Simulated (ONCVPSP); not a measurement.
**Sr: generating and testing an ONCV potential**

Task: generate the file, and judge it by its errors in other configurations, its logarithmic derivatives, its ghosts and its cutoff.

Method: ONCVPSP 4.0.1, PBE, scalar-relativistic.

## 1. Starting point

The settings as typed:

| Quantity | Value |
| --- | --- |
| element | strontium (Sr, Z = 38) |
| type | optimised norm-conserving Vanderbilt (ONCV) |
| frozen core | [Ar] 3d10 |
| valence charge | 10 |
| reference configuration | 4s2 4p6 5s2 |
| partial waves | 4s+5s: rc 2.05 bohr, ncon 3, nbas 6, qcut 4.4 1/bohr, 2 projectors; 4p: rc 2.05 bohr, ncon 3, nbas 7, qcut 7.3 1/bohr, 3 projectors, debl 3.4 Ha; d scattering state at 0.13 Ha: rc 1.80 bohr, ncon 4, nbas 7, qcut 7.9 1/bohr, 2 projectors, debl 2.1 Ha |
| local potential | polynomial inside 1.60 bohr (lpopt 4, dvloc0 0 Ha) |
| core correction | Teter function, fcfact 3.25, rcfact 1.5 |

The nodes and maxima of the atom's own shells, from an earlier all-electron run, set the scale for the radii.

All-electron outer shells of the reference configuration (PBE, scalar-relativistic, ld1.x):

```csv
shell,level (eV),outermost node (bohr),outermost maximum (bohr)
4s,-40.90,0.59,1.19
4p,-22.82,0.61,1.33
5s,-3.53,1.65,3.72
5p,-1.28,1.96,4.83
4d,-1.28,0.65,2.12
```

## 2. Generation

Sr.dat

```
# ATOM AND REFERENCE CONFIGURATION
# atsym  z   nc   nv     iexc    psfile
  Sr 38.00    6    3        4      upf
#
#   n    l    f
    1    0    2.00
    2    0    2.00
    2    1    6.00
    3    0    2.00
    3    1    6.00
    3    2   10.00
    4    0    2.00
    4    1    6.00
    5    0    2.00
#
# PSEUDOPOTENTIAL AND OPTIMIZATION
# lmax
    2
#
#   l,   rc,      ep,       ncon, nbas, qcut
    0    2.05    0.00    3    6    4.40
    1    2.05    0.00    3    7    7.30
    2    1.80    0.13    4    7    7.90
#
# LOCAL POTENTIAL
# lloc, lpopt,  rc(5),   dvloc0
    4    4    1.60    0.00
#
# VANDERBILT-KLEINMAN-BYLANDER PROJECTORs
# l, nproj, debl
    0    2    3.00
    1    3    3.40
    2    2    2.10
#
# MODEL CORE CHARGE
# icmod, fcfact, rcfact
    3    3.25    1.50
#
# LOG DERIVATIVE ANALYSIS
# epsh1, epsh2, depsh
   -3.00    5.00    0.02
#
# OUTPUT GRID
# rlmax, drl
    6.00    0.01
#
# TEST CONFIGURATIONS
# ncnf
    4
# nvcnf
#   n    l    f
    3
    4    0    2.00
    4    1    6.00
    5    0    1.00
#
    3
    4    0    2.00
    4    1    6.00
    5    0    0.00
#
    3
    4    0    2.00
    4    1    6.00
    5    0    1.50
#
    4
    4    0    2.00
    4    1    6.00
    5    0    0.00
    5    1    2.00
#
```

Launch:

```sh
$ oncvpsp.x < Sr.dat > Sr.out
```

The output, Sr.out (without the consistency checks and plot data):

```text
ONCVPSP  (Optimized Norm-Conservinng Vanderbilt PSeudopotential)
scalar-relativistic version 4.0.1

#   n    l    f        energy (Ha)
    1    0    2.00    -5.8568928E+02
    2    0    2.00    -7.9306058E+01
    2    1    6.00    -7.0466507E+01
    3    0    2.00    -1.2266173E+01
    3    1    6.00    -9.4134686E+00
    3    2   10.00    -4.7044724E+00
    4    0    2.00    -1.5030625E+00
    4    1    6.00    -8.3869822E-01
    5    0    2.00    -1.2958662E-01

Reference configufation results
  iterations    20
  all-electron total energy (Ha)   -3.17949285D+03

Begin loop to  construct optimized pseudo wave functions
and semi-local pseudopoentials for all angular momenta

Calculating optimized projector #   1

 for l=   0

    Fraction of norm inside rc  0.915904
    Optimizing pswf for qcut=   4.41 a_B^-1,  ecut=   9.70 Ha
    Residual kinetic energy error=  1.33D-04 Ha

    Energy error per electron        Cutoff
         Ha          eV             Ha
         0.01000     0.27211        2.86
         0.00100     0.02721        7.38
         0.00010     0.00272       11.64
         0.00001     0.00027       34.38

Calculating optimized projector #   2

 for l=   0

    Fraction of norm inside rc  0.042622
    Optimizing pswf for qcut=   4.41 a_B^-1,  ecut=   9.70 Ha
    Residual kinetic energy error=  8.22D-05 Ha

    Energy error per electron        Cutoff
         Ha          eV             Ha
         0.01000     0.27211        2.22
         0.00100     0.02721        6.44
         0.00010     0.00272        9.51
         0.00001     0.00027       24.65

   Wellstate for l =  1  n =  6
     eigenvalue =   2.5613
     asymptotic potential =   3.0613
     half-point radius =  3.2371

   Wellstate for l =  1  n =  8
     eigenvalue =   5.9613
     asymptotic potential =   6.4613
     half-point radius =  3.7214

Calculating optimized projector #   1

 for l=   1

    Fraction of norm inside rc  0.815623
    Optimizing pswf for qcut=   7.30 a_B^-1,  ecut=  26.66 Ha
    Residual kinetic energy error=  5.55D-08 Ha

    Energy error per electron        Cutoff
         Ha          eV             Ha
         0.01000     0.27211        5.58
         0.00100     0.02721       12.63
         0.00010     0.00272       17.39
         0.00001     0.00027       20.69

Calculating optimized projector #   2

 for l=   1

    Fraction of norm inside rc  0.189772
    Optimizing pswf for qcut=   7.30 a_B^-1,  ecut=  26.66 Ha
    Residual kinetic energy error=  1.89D-06 Ha

    Energy error per electron        Cutoff
         Ha          eV             Ha
         0.01000     0.27211        7.51
         0.00100     0.02721       17.05
         0.00010     0.00272       21.88
         0.00001     0.00027       25.11

Calculating optimized projector #   3

 for l=   1

    Fraction of norm inside rc  0.099693
    Optimizing pswf for qcut=   7.30 a_B^-1,  ecut=  26.66 Ha
    Residual kinetic energy error=  2.96D-05 Ha

    Energy error per electron        Cutoff
         Ha          eV             Ha
         0.01000     0.27211       13.58
         0.00100     0.02721       19.55
         0.00010     0.00272       24.79
         0.00001     0.00027       34.88

WARNING wellstate: moderately localized bound state found for n= 4 l=  2
WARNING scattering state with energy  0.05000000
WARNING will be used for the first projector

   Wellstate for l =  2  n =  4
     eigenvalue =   0.0500
     asymptotic potential =   0.5500
     half-point radius =  3.5615

   Wellstate for l =  2  n =  6
     eigenvalue =   2.1500
     asymptotic potential =   2.6500
     half-point radius =  3.9846

Calculating optimized projector #   1

 for l=   2

    Fraction of norm inside rc  0.351753
    Optimizing pswf for qcut=   7.91 a_B^-1,  ecut=  31.28 Ha
    Residual kinetic energy error=  7.74D-08 Ha

    Energy error per electron        Cutoff
         Ha          eV             Ha
         0.01000     0.27211        8.71
         0.00100     0.02721       13.22
         0.00010     0.00272       18.24
         0.00001     0.00027       23.19

Calculating optimized projector #   2

 for l=   2

    Fraction of norm inside rc  0.122014
    Optimizing pswf for qcut=   7.91 a_B^-1,  ecut=  31.28 Ha
    Residual kinetic energy error=  1.05D-05 Ha

    Energy error per electron        Cutoff
         Ha          eV             Ha
         0.01000     0.27211       11.40
         0.00100     0.02721       17.31
         0.00010     0.00272       24.51
         0.00001     0.00027       31.65

Construct Vanderbilt / Kleinmman-Bylander projectors

B matrix Hermiticity error, ll=   0
   1   2    7.5188E-05

  Orthonormal projector coefficients  3.5558E+00  8.8576E-01

B matrix Hermiticity error, ll=   1
   1   2   -2.8734E-04
   1   3   -3.3107E-04
   2   3   -2.4633E-04

  Orthonormal projector coefficients  3.9893E+00  9.1605E-01  1.2343E-01

B matrix Hermiticity error, ll=   2
   1   2   -1.3204E-04

  Orthonormal projector coefficients  1.6205E+00  1.4888E-01

Model core correction analysis
  based on d2Exc/dn_idn_j

d2excae - all-electron derivatives

   -3.288321D-02   -2.872908D-02   -1.928175D-03
   -2.872916D-02   -2.781512D-02   -2.876038D-03
   -1.927586D-03   -2.875022D-03   -2.721334D-02

d2excps - pseudofunction derivatives with no core correction

   -4.162270D-02   -3.085964D-02   -2.813811D-03
   -3.085993D-02   -2.982901D-02   -3.093322D-03
   -2.814115D-03   -3.092336D-03   -2.728964D-02

rms 2nd derivative error    3.183018E-03

rmatch, rhocmatch    0.9324    5.0560

Teter function model core charge with specified parameters

d2excps - pseudofunction derivatives with core correction

   -2.901853D-02   -2.538992D-02   -1.840614D-03
   -2.538964D-02   -2.658748D-02   -2.705256D-03
   -1.840001D-03   -2.704233D-03   -2.720913D-02

rms 2nd derivative error    2.076828E-03

Pseudoatom total energy  -31.220084

Diagnostic tests using Vanderbilt-Kleinman-Bylander pseudopotentials
  1 or more projectors used as specified by nproj input data

   l    rcore       rmatch      e in        delta e   norm test  slope test

   0   2.0537608   2.1161175  -1.5030625   0.0000279   1.0001210   1.0001346
   0   2.0537608   2.1161175  -0.1295866   0.0000014   1.0000253   1.0000201

   1   2.0537608   2.1161175  -0.8386982  -0.0000017   1.0000725   1.0000806
   1   2.0537608   2.1161175   2.5613018   0.0000687   1.0001972   1.0001972
   1   2.0537608   2.1161175   5.9613018   0.0000215   1.0004064   1.0004064

   2   1.8005048   1.8551721   0.0500000   0.0000080   1.0001133   1.0001133
   2   1.8005048   1.8551721   2.1500000   0.0000047   1.0002007   1.0002007

 Testing for bound ghosts
   n   l    E NL Schr. Eq   E Basis Diag.   E Cutoff

   1   0       -1.503035       -1.503049     30.37
   2   0       -0.129585       -0.074111     30.37

   2   1       -0.838700       -0.838661     71.88

   3   2       -0.047088       -0.005202     79.20

 Testing for highly-localized positive-energy ghosts
       l    <radius>/rc     E Basis Diag.   E Cutoff

Test configuration 0

   n   l     f        eae           eps        diff
   1   0  2.0000 -585.68928267
   2   0  2.0000  -79.30605834
   2   1  6.0000  -70.46650741
   3   0  2.0000  -12.26617313
   3   1  6.0000   -9.41346860
   3   2 10.0000   -4.70447241
   4   0  2.0000   -1.50306254   -1.50303464    2.79D-05
   4   1  6.0000   -0.83869822   -0.83869989   -1.67D-06
   5   0  2.0000   -0.12958662   -0.12958522    1.40D-06

    Total energies and differences
      AE_ref= -3.17949285D+03  AE_tst= -3.17949285D+03  dif=  0.00D+00
      PS_ref= -3.12200841D+01  PS_tst= -3.12200841D+01  dif= -1.42D-14
      PSP excitation error=  1.42D-14

Test configuration 1

   n   l     f        eae           eps        diff
   1   0  2.0000 -585.92572356
   2   0  2.0000  -79.54203432
   2   1  6.0000  -70.70250960
   3   0  2.0000  -12.50169746
   3   1  6.0000   -9.64896397
   3   2 10.0000   -4.93992021
   4   0  2.0000   -1.73573789   -1.73622796   -4.90D-04
   4   1  6.0000   -1.06992142   -1.06997440   -5.30D-05
   5   0  1.0000   -0.30679261   -0.30682843   -3.58D-05

    Total energies and differences
      AE_ref= -3.17949285D+03  AE_tst= -3.17927657D+03  dif=  2.16D-01
      PS_ref= -3.12200841D+01  PS_tst= -3.10037753D+01  dif=  2.16D-01
      PSP excitation error= -2.75D-05

Test configuration 2

   n   l     f        eae           eps        diff
   1   0  2.0000 -586.20863026
   2   0  2.0000  -79.82407011
   2   1  6.0000  -70.98458850
   3   0  2.0000  -12.78288192
   3   1  6.0000   -9.93009147
   3   2 10.0000   -5.22095918
   4   0  2.0000   -2.01109303   -2.01267010   -1.58D-03
   4   1  6.0000   -1.34197043   -1.34220579   -2.35D-04

    Total energies and differences
      AE_ref= -3.17949285D+03  AE_tst= -3.17887211D+03  dif=  6.21D-01
      PS_ref= -3.12200841D+01  PS_tst= -3.05991798D+01  dif=  6.21D-01
      PSP excitation error= -1.58D-04

Test configuration 3

   n   l     f        eae           eps        diff
   1   0  2.0000 -585.80116947
   2   0  2.0000  -79.41776390
   2   1  6.0000  -70.57822329
   3   0  2.0000  -12.37770295
   3   1  6.0000   -9.52498716
   3   2 10.0000   -4.81597225
   4   0  2.0000   -1.61349421   -1.61366421   -1.70D-04
   4   1  6.0000   -0.94857998   -0.94859681   -1.68D-05
   5   0  1.5000   -0.21536477   -0.21537295   -8.18D-06

    Total energies and differences
      AE_ref= -3.17949285D+03  AE_tst= -3.17940689D+03  dif=  8.60D-02
      PS_ref= -3.12200841D+01  PS_tst= -3.11341143D+01  dif=  8.60D-02
      PSP excitation error= -7.69D-06

Test configuration 4

   n   l     f        eae           eps        diff
   1   0  2.0000 -585.78507218
   2   0  2.0000  -79.40185923
   2   1  6.0000  -70.56220377
   3   0  2.0000  -12.36197576
   3   1  6.0000   -9.50922125
   3   2 10.0000   -4.80017545
   4   0  2.0000   -1.59655944   -1.59762380   -1.06D-03
   4   1  6.0000   -0.93001426   -0.93016710   -1.53D-04
   5   1  2.0000   -0.08343267   -0.08343763   -4.96D-06

    Total energies and differences
      AE_ref= -3.17949285D+03  AE_tst= -3.17931988D+03  dif=  1.73D-01
      PS_ref= -3.12200841D+01  PS_tst= -3.10470394D+01  dif=  1.73D-01
      PSP excitation error= -6.81D-05
```

Wall time 3.6 s (1 thread, shared host).

The projector energies used in the d channel were 0.050, 2.150 Ha; the program set a typed value aside.

All-electron and pseudo partial waves u(r) = r·R(r), from the program's wave files:

```csv
r (bohr),4p AE,4p PS
0.103,0.2650,0.0121
0.205,-0.1010,0.0475
0.308,-0.4014,0.1053
0.410,-0.4165,0.1820
0.513,-0.2418,0.2752
0.615,0.0053,0.3778
0.718,0.2568,0.4856
0.820,0.4721,0.5897
0.923,0.6425,0.6850
1.025,0.7636,0.7640
1.128,0.8423,0.8237
1.230,0.8832,0.8608
1.332,0.8946,0.8757
1.435,0.8830,0.8702
1.538,0.8545,0.8472
1.640,0.8145,0.8112
1.743,0.7666,0.7655
1.845,0.7150,0.7147
1.948,0.6609,0.6609
2.050,0.6075,0.6074
2.153,0.5548,0.5548
2.255,0.5049,0.5048
2.358,0.4572,0.4572
2.460,0.4132,0.4131
2.562,0.3723,0.3723
2.665,0.3343,0.3343
```

Densities times 4π (e/bohr³); a dash where the program caps the true core:

```csv
r (bohr),pseudo valence,true core,model core
0.103,2.727,–,16.15
0.308,3.259,–,14.09
0.513,4.095,–,10.68
0.718,4.813,–,6.981
0.923,4.984,5.457,3.882
1.128,4.453,1.077,1.795
1.332,3.45,0.2234,0.6684
1.538,2.353,0.0476,0.1837
1.743,1.464,0.01058,0.03227
1.948,0.8634,0.002423,0.002074
2.153,0.5045,0.000568,7.814e-05
2.358,0.3035,0.0001356,0.0003395
2.562,0.1933,3.304e-05,0.0001099
```

## 3. Transferability, from the output's test configurations

Energies count from the reference configuration 4s2 4p6 5s2; the error is all-electron less pseudo.

```tsv
valence configuration	charge	ΔE all-electron (eV)	error AE − PS (meV)
4s2 4p6 5s1	+1	5.885	-0.7
4s2 4p6 5s0	+2	16.891	-4.3
4s2 4p6 5s1.5	+0.5	2.339	-0.2
4s2 4p6 5s0 5p2	0	4.707	-1.9
```

## 4. Logarithmic derivatives

Taken from the files of the generation run. The phase is arctan(r·R′/R) of the radial function R, unwrapped, with energies in Ha. A pole is an energy at which the radial function vanishes at the test radius. The pseudo phase is shifted by a multiple of π to meet the all-electron one at the reference energy. Levels narrower than the energy grid can be missing from the poles. The last column is the largest difference on the grid between −0.5 and +0.5 Ha.

| channel | radius (bohr) | reference (Ha) | poles AE | poles PS | window around the reference with phases within 0.05 rad (Ha) | largest difference near zero (rad) |
| --- | --- | --- | --- | --- | --- | --- |
| s | 2.08 | -0.13 | -1.13, 4.61 | -1.13, 4.02 | below 4.2 | 0.000 |
| p | 2.08 | -0.84 | -0.25 | -0.25 | the whole range | 0.000 |
| d | 1.82 | 0.05 | 1.95 | 1.95 | below 4.8 | 0.000 |

Phases (rad) along the scan:

| E (Ha) | d AE | d PS | s AE | s PS |
| --- | --- | --- | --- | --- |
| -2.98 | 1.258 | 1.257 | 1.203 | 1.203 |
| -2.54 | 1.218 | 1.216 | 1.073 | 1.073 |
| -2.10 | 1.160 | 1.159 | 0.616 | 0.616 |
| -1.66 | 1.071 | 1.071 | -1.034 | -1.034 |
| -1.22 | 0.916 | 0.915 | -1.527 | -1.527 |
| -0.78 | 0.596 | 0.596 | -1.689 | -1.689 |
| -0.34 | -0.090 | -0.091 | -1.806 | -1.806 |
| 0.10 | -0.833 | -0.833 | -1.947 | -1.947 |
| 0.54 | -1.199 | -1.199 | -2.203 | -2.204 |
| 0.98 | -1.377 | -1.377 | -2.845 | -2.852 |
| 1.42 | -1.482 | -1.482 | -3.813 | -3.828 |
| 1.86 | -1.558 | -1.558 | -4.257 | -4.270 |
| 2.30 | -1.621 | -1.621 | -4.440 | -4.452 |
| 2.74 | -1.683 | -1.683 | -4.536 | -4.551 |
| 3.18 | -1.756 | -1.756 | -4.597 | -4.616 |
| 3.62 | -1.858 | -1.859 | -4.641 | -4.667 |
| 4.06 | -2.041 | -2.047 | -4.676 | -4.717 |
| 4.50 | -2.486 | -2.512 | -4.706 | -4.781 |
| 4.94 | -3.482 | -3.532 | -4.733 | -4.926 |

## 5. Plane-wave cutoff and ghosts

Read off the output, the cutoffs (Ha) at which the residual kinetic energy of the hardest occupied pseudo-wave falls to 1 and 0.1 mHa per electron: 13 Ha and 17 Ha.

The program's own ghost test: no bound ghost flagged; no localised positive-energy state flagged.

Cutoff (Ha) at which the first wave of each channel reaches a given error (Ha per electron):

```
  error     s     p     d
1.0e-02   2.9   5.6   8.7
3.2e-03   5.8   7.0  11.0
1.0e-03   7.4  12.6  13.2
3.2e-04   8.8  15.3  15.8
1.0e-04  11.6  17.4  18.2
3.2e-05  22.9  19.1  20.9
1.0e-05  34.4  20.7  23.2
```

## 6. What came out

| quantity | value |
| --- | --- |
| cutoffs for 1 and 0.1 mHa per electron, occupied waves | 13 Ha and 17 Ha |
| bound ghosts | none found |
| GHOST(+) flags | none at low energy |
| largest test error (AE − PS) | -4.3 meV, for 4s2 4p6 5s0 |
| largest phase difference near zero energy, channels read | 0.000 rad |
| rms error of d²Exc/dn², without and with the model core | 3.18 and 2.08 mHa |
| projector energies reset by the program | d: 0.050, 2.150 Ha |

By total energies transferability is very good: the largest error is 4.3 meV on 16.9 eV, for 4s2 4p6 5s0. By its cutoff, 13 Ha for the looser tolerance, it is soft on the atom at that tolerance. At the looser tolerance the 4p wave is the slowest; 4s needs 7 Ha. The program's ghost test flags no bound state. Near zero energy the phases of the channels with partial waves agree within 0.001 rad.
